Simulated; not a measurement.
# Mo3Se: one candidate structure

Aim: relax Mo3Se from this start, ReO3 type (Pm-3m, No. 221), and see where it ends.

Program: an electronic-structure code. Level of theory: DFT r2SCAN, scalar-relativistic, plane waves, PAW. These are calculated values, not measurements.

**1. The system as given**

Symmetry: Pm-3m, No. 221, cubic system. Conventional cell: a = 4.462 Å, b = 4.462 Å, c = 4.462 Å, α = 90.00°, β = 90.00°, γ = 90.00°. Mo (site symmetry 4/mmm) is surrounded by 2 Se at 2.23 Å. Se (site symmetry m-3m) has 6 Mo at 2.23 Å as nearest neighbours.

As a file:

```
CELL_PARAMETERS angstrom
4.46156 0.00000 0.00000
0.00000 4.46156 0.00000
0.00000 0.00000 4.46156
ATOMIC_POSITIONS crystal
Mo 0.50000 0.00000 0.00000
Mo 0.00000 0.50000 0.00000
Mo 0.00000 0.00000 0.50000
Se 0.00000 0.00000 0.00000
```

**2. Quick check of gap, pressure and forces**

Input file input.yaml:

```yaml
crystal:
  lattice:
    - [4.4615578882, 0.0, 0.0]
    - [0.0, 4.4615578882, 0.0]
    - [0.0, 0.0, 4.4615578882]
  atoms:
    - { symbol: Mo, position: [0.5, 0.0, 0.0], spin: 1.0 }
    - { symbol: Mo, position: [0.0, 0.5, 0.0], spin: 1.0 }
    - { symbol: Mo, position: [0.0, 0.0, 0.5], spin: 1.0 }
    - { symbol: Se, position: [0.0, 0.0, 0.0] }
basis:
  ecutwfc: 500
kpoints:
  mp_grid: { grid: [4, 4, 4] }
hamiltonian:
  xc: r2scan
scf:
  occupations: { method: gaussian, width: 0.1 }
  lower_state_search: "off"
output:
  forces: true
  stress: true
  eigenvalues: true
  populations: true
magnetization:
  spin_polarized: true
```

The run is started by

```console
> dft run input.yaml --threads 1 --pin off --max-ram 2560MiB --backend cpu --events-out ev --progress --plain --runs-dir out
```

Standard output (excerpt; [...] marks lines left out):

```text
Warning: RAYON_NUM_THREADS=1 ignored (pool sized by the plan → 1); use --threads N
[...]
Pseudopotentials: kind: paw
Pseudopotential: Mo, paw, valence charge 14, recommended cutoff 500 eV (meta_gga), Mo.paw
Pseudopotential: Se, paw, valence charge 16, recommended cutoff 500 eV (meta_gga), Se.paw
Functional definition: r2SCAN
[...]
Crystal: 4 atoms, lattice volume = 88.810 Å³
Basis set: ecut = 500 eV, 2301 PW (Γ), exchange–correlation on 144×144×144 points (64 copies of the dense FFT grid, shifted against one another)
Bands: 37, of which v1, the nominal top of the filled ones, is band 29 counted from 1 (28 counted from 0)
Symmetry: 48 space group operations
[...]
Fermi energy:    12.362987 eV
[...]
--- Forces (eV/Å), atoms counted from 1 ---
  atom   1  Mo    -0.00000000    -0.00000000    -0.00000000
  atom   2  Mo     0.00000000     0.00000000     0.00000000
  atom   3  Mo     0.00000000     0.00000000     0.00000000
  atom   4  Se    -0.00000000     0.00000000    -0.00000000
[...]
--- Stress (GPa, compression-positive) ---
       16.600114       0.000000       0.000000
        0.000000      16.600114       0.000000
        0.000000       0.000000      16.600114
  P = ⅓ Tr σ = 16.6001 GPa (166.001 kbar)
--- Band table (eV; the first three rows and the last of 20) ---
[...]
--- Löwdin populations: 4 sites ---
  site symbol       q [e]    m [muB]
     0     Mo     14.0357     0.6712
     1     Mo     14.0357     0.6712
     2     Mo     14.0357     0.6712
     3     Se     15.4577    -0.0310
  spilling = 0.007502 (of n_electrons = 58.000000)
```

Run time: 31 s. Hardware: 1 thread of Intel Xeon Platinum 8259CL at 2.50GHz (Skylake/Cascade Lake), shared host; peak memory 0.64 GiB.

By site:

```tsv
atom	moment in the atom's sphere (μB)	Löwdin electrons
Mo1	0.41	14.04
Mo2	0.41	14.04
Mo3	0.41	14.04
Se4	0.00	15.46
```

The Löwdin counts miss 0.44 of the 58 electrons, which the atomic orbitals do not span, so they are no charges.

Read-out: pressure 16.6 GPa, largest force 0.00 eV/Å, gap on this mesh none (metal). With stress or forces this large, a rough relaxation on a coarse mesh goes ahead of the careful one.

[end of part 1 of 4]
